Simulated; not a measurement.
# ZrTiO3: the cost of one run

Computed with an electronic-structure code (DFT PBE, scalar-relativistic, plane waves, PAW, unless a step's input says otherwise).

1 further run of the same task is left out (set aside as unsound or not needed). Runs told in other sessions of the task aren't counted.

### Step 1. The starting structure

The structure is orthorhombic, space group Amm2 (No. 38). The conventional cell has a = 4.164 Å, b = 5.925 Å, c = 6.081 Å, α = 90.00°, β = 90.00°, γ = 90.00°. Zr (site symmetry mm2) is surrounded by 6 O at 2.02 to 2.24 Å. Around Pb (site symmetry mm2) lie 5 O at 2.38 to 2.67 Å. Around O (site symmetry m) lie 2 Zr at 2.02 to 2.24 Å and 2 Pb at 2.67 Å. O (site symmetry mm2) is surrounded by 2 Zr at 2.10 Å and 1 Pb at 2.38 Å.

As a file:

```cif
data_structure
_symmetry_space_group_name_H-M 'Amm2'
_symmetry_Int_Tables_number 38
_cell_length_a 4.1637
_cell_length_b 5.9254
_cell_length_c 6.0808
_cell_angle_alpha 90.000
_cell_angle_beta 90.000
_cell_angle_gamma 90.000
_cell_volume 150.02
loop_
_atom_site_label
_atom_site_type_symbol
_atom_site_symmetry_multiplicity
_atom_site_Wyckoff_symbol
_atom_site_fract_x
_atom_site_fract_y
_atom_site_fract_z
_atom_site_occupancy
Zr1 Zr 2 b 0.50000 0.50000 0.00793 1
Pb1 Pb 2 a 0.00000 0.50000 0.44829 1
O1 O 4 e 0.50000 0.23585 0.79668 1
O2 O 2 a 0.00000 0.50000 0.05742 1
```

It goes back to an entry of the Materials Project, which need not be the stable form.

This cell was relaxed beforehand with the same method: volume 15.00 Å³/atom, gap on the mesh 2.70 eV.

### Step 2. The substitution Pb → Ti

The start of ZrTiO3: fractional positions of relaxed ZrPbO3, cell scaled by 1.017, a guess from tabulated radii. Atoms that may carry a moment start with parallel spins.

### Step 3. Probe: one point at the start (ZrTiO3)

Input file input.yaml:

```yaml
crystal:
  lattice:
    - [4.2359791813, 0.0, 0.0]
    - [0.0, 3.0141091621, 3.0931543859]
    - [0.0, -3.0141091621, 3.0931543859]
  atoms:
    - { symbol: Zr, position: [0.5, 0.5079262474, 0.5079262474] }
    - { symbol: Ti, position: [0.0, 0.9482902416, 0.9482902416], spin: 1.0 }
    - { symbol: O, position: [0.5, 0.0325275255, 0.5608309834] }
    - { symbol: O, position: [0.5, 0.5608309834, 0.0325275255] }
    - { symbol: O, position: [0.0, 0.5574240021, 0.5574240021] }
basis:
  ecutwfc: 420
kpoints:
  mp_grid: { grid: [4, 4, 4] }
hamiltonian:
  xc: pbe
scf:
  occupations: { method: gaussian, width: 0.1 }
  lower_state_search: "off"
output:
  forces: true
  stress: true
  eigenvalues: true
  populations: true
magnetization:
  spin_polarized: true
```

Started as:

```
$ dft run input.yaml --threads 1 --pin off --max-ram 2560MiB --backend cpu --events-out ev --progress --plain --runs-dir out
```

Q: Estimate wall time and peak memory on 1 thread of Arm Neoverse V2, shared host.

About 18 s, with a peak of 0.36 GiB.
